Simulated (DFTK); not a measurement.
# Ta3AsAu2O13 in DFTK: the effect of Hubbard term

The system is Ta3AsAu2O13.

```
Ta As Au O
1.0
     5.72385   -0.00745   -0.00403
     1.30279    6.25499    0.00561
     0.27574    1.30074    8.36754
Ta As Au O
3 1 2 13
Direct
  0.21713 0.30521 0.58431
  0.03325 0.11123 0.99855
  0.58248 0.62145 0.50482
  0.58707 0.89691 0.83049
  0.58004 0.09228 0.18613
  0.04485 0.82077 0.44682
  0.66201 0.69726 0.71088
  0.51632 0.13418 0.69625
  0.85098 0.88773 0.91932
  0.34466 0.87003 0.94651
  0.73015 0.29240 0.03095
  0.24622 0.21809 0.11075
  0.12900 0.09398 0.49104
  0.48032 0.38887 0.43499
  0.05966 0.26685 0.78594
  0.93330 0.53240 0.45645
  0.49975 0.85161 0.34971
  0.25256 0.62988 0.62473
  0.91878 0.95175 0.22636
```

The cell was built by a generator and needn't be a form met in nature.

Alike in all runs:

```yaml
Program: DFTK 0.8.2
Task: single point
Functional: PBE
Potentials_or_basis: dojo.nc.sr.pbe.v0_4_1.standard.upf (PBE)
Cutoff: 1143 eV
k_mesh: 2 × 2 × 1
Occupations: fermi-dirac, width 0.05 eV
Spin: no spin polarisation
Start_of_the_occupations: half filled (the program's default)
Valence_electrons: As 15, Au 19, O 6, Ta 13
SCF_tolerance_on_the_density: 1e-06
Symmetries_used: no
```

```tsv
Hubbard term	gap on the mesh (eV)	pressure (GPa)	largest force (eV/Å)
Au d U = 0 eV, Ta d U = 0 eV	1.26	-0.7	0.14
Au d U = 1.5 eV, Ta d U = 1.5 eV	1.35	-0.2	0.19
Au d U = 3 eV, Ta d U = 3 eV	?	?	?
Au d U = 4.5 eV, Ta d U = 4.5 eV	1.42	0.9	0.32
```

Task: What does the run with Hubbard term Au d U = 3 eV, Ta d U = 3 eV give?

Result: gap on the mesh 1.40 eV; pressure 0.4 GPa; largest force 0.26 eV/Å.

Worked out: A straight line through the other rows of the gap on the mesh, of slope 0.0338 eV per eV, gives 1.38 eV, against the run's 1.40. A straight line through the other rows of the pressure, of slope 0.357 GPa per eV, gives 0.4 GPa, against the run's 0.4. A straight line through the other rows of the largest force, of slope 0.0405 eV/Å per eV, gives 0.26 eV/Å, against the run's 0.26.

Caveats: all runs use coarse meshes; the Hubbard orbitals reach further out than in other programs, which can move energies by up to some tens of meV an atom; spin-orbit coupling is left out, which moves the levels of the heavy elements; an odd mesh through Γ misses points on the zone boundary, where band edges often lie.

Timing: 4 timed runs behind this (PBE+U single point; inputs of 19 atoms) took 22 to 24 min of wall time each, on 4 threads of Intel Xeon 6975P-C (Granite Rapids). Launch command: `julia --threads=4 run.jl`. The hosts were shared with other jobs.
